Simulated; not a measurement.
# LaAs: band gap under strain

Aim: follow the gap of the published phase of LaAs through these states: no strain; -4.6 % biaxial strain in x and y, z held; -0.9 % strain along z alone. The table at the end shows which levels were run.

Code: an electronic-structure code. PAW datasets, plane waves. No spin polarisation and no zero-point or thermal motion.

## Step 1: The cell

The unstrained cell was relaxed with r2SCAN; in each strained cell the atoms were relaxed again with r2SCAN. Names of k-points are those of the unstrained zone, where strain can split equivalent points. First state: no strain.

Space group Fm-3m (No. 225), cubic; a = 6.204 Å in the conventional setting, 29.85 Å³ an atom. Around La lie 6 As at 3.10 Å; around As lie 6 La at 3.10 Å.

The structure in full:

Space group Fm-3m (No. 225). a = 6.204 Å, b = 6.204 Å, c = 6.204 Å, α = 90.00°, β = 90.00°, γ = 90.00°
```tsv
atom	site	symmetry	x	y	z
La	4b	m-3m	0.5000	0.0000	0.0000
As	4a	m-3m	0.0000	0.0000	0.0000
```

## Step 2: No strain: PBE

Input file input.yaml:

```yaml
crystal:
  lattice:
    - [0.0, 3.1020285085, 3.1020285085]
    - [3.1020285085, 0.0, 3.1020285085]
    - [3.1020285085, 3.1020285085, 0.0]
  atoms:
    - { symbol: La, position: [0.5, 0.5, 0.5] }
    - { symbol: As, position: [0.0, 0.0, 0.0] }
kpoints:
  mp_grid: { grid: [8, 8, 8] }
  band_path:
    path:
      - [0.0, 0.0, 0.0]
      - [0.5, 0.0, 0.5]
      - [0.625, 0.25, 0.625]
      - [0.375, 0.375, 0.75]
      - [0.5, 0.5, 0.5]
      - [0.5, 0.25, 0.75]
      - [0.0, 0.5, 0.5]
    npoints: 1
hamiltonian:
  xc: pbe
scf:
  occupations: { method: fermi_dirac, width: 0.02 }
  n_extra_bands: 4
output:
  forces: true
  stress: true
  eigenvalues: true
  write_density: true
  write_potential: true
  elf: true
  volumetric_format: npy
```

Command:

```
> dft run input.yaml --threads 4 --pin off --max-ram 4608MiB --backend cpu --events-out ev --progress --plain --runs-dir out
```

The runs that follow: No strain: r2SCAN; No strain: HSE06; -4.6 % biaxial strain in x and y, z held: PBE; -4.6 % biaxial strain in x and y, z held: r2SCAN; -4.6 % biaxial strain in x and y, z held: HSE06; -0.9 % strain along z alone: PBE; -0.9 % strain along z alone: r2SCAN; -0.9 % strain along z alone: HSE06.

**Question.** What will these runs give?

As calculated:

Least gap in eV (negative: overlap), with the change from the unstrained cell in brackets:

| state | volume change (%) | PBE | r2SCAN | HSE06 |
| --- | --- | --- | --- | --- |
| no strain | +0.0 | -0.17 | 0.08 | 0.03 |
| -4.6 % biaxial strain in x and y, z held | -8.9 | -0.29 (-0.12) | -0.21 (-0.29) | -0.33 (-0.36) |
| -0.9 % strain along z alone | -0.9 | -0.21 (-0.04) | 0.04 (-0.04) | -0.02 (-0.05) |

**Reading.** The largest move of the HSE06 gap in the table is -0.360 eV, under -4.6 % biaxial strain in x and y, z held. PBE and HSE06 differ by 0.20 eV on the unstrained gap, and by at most 0.24 eV on its change. Spin-orbit coupling is left out of the table, though the cell holds La (Z = 57); in an element this heavy it can shift bands and gaps by tenths of an eV.

Wall times with 2 atoms in the input: PBE single point (3 runs), 0.88 to 1.3 s each; r2SCAN single point (3 runs), 2 to 3.5 s each; HSE06 single point (3 runs), 61 to 66 s each. They ran on 4 threads of Arm Neoverse V1. This isn't a like-for-like benchmark. The hosts were shared with other jobs. The program was a development build.
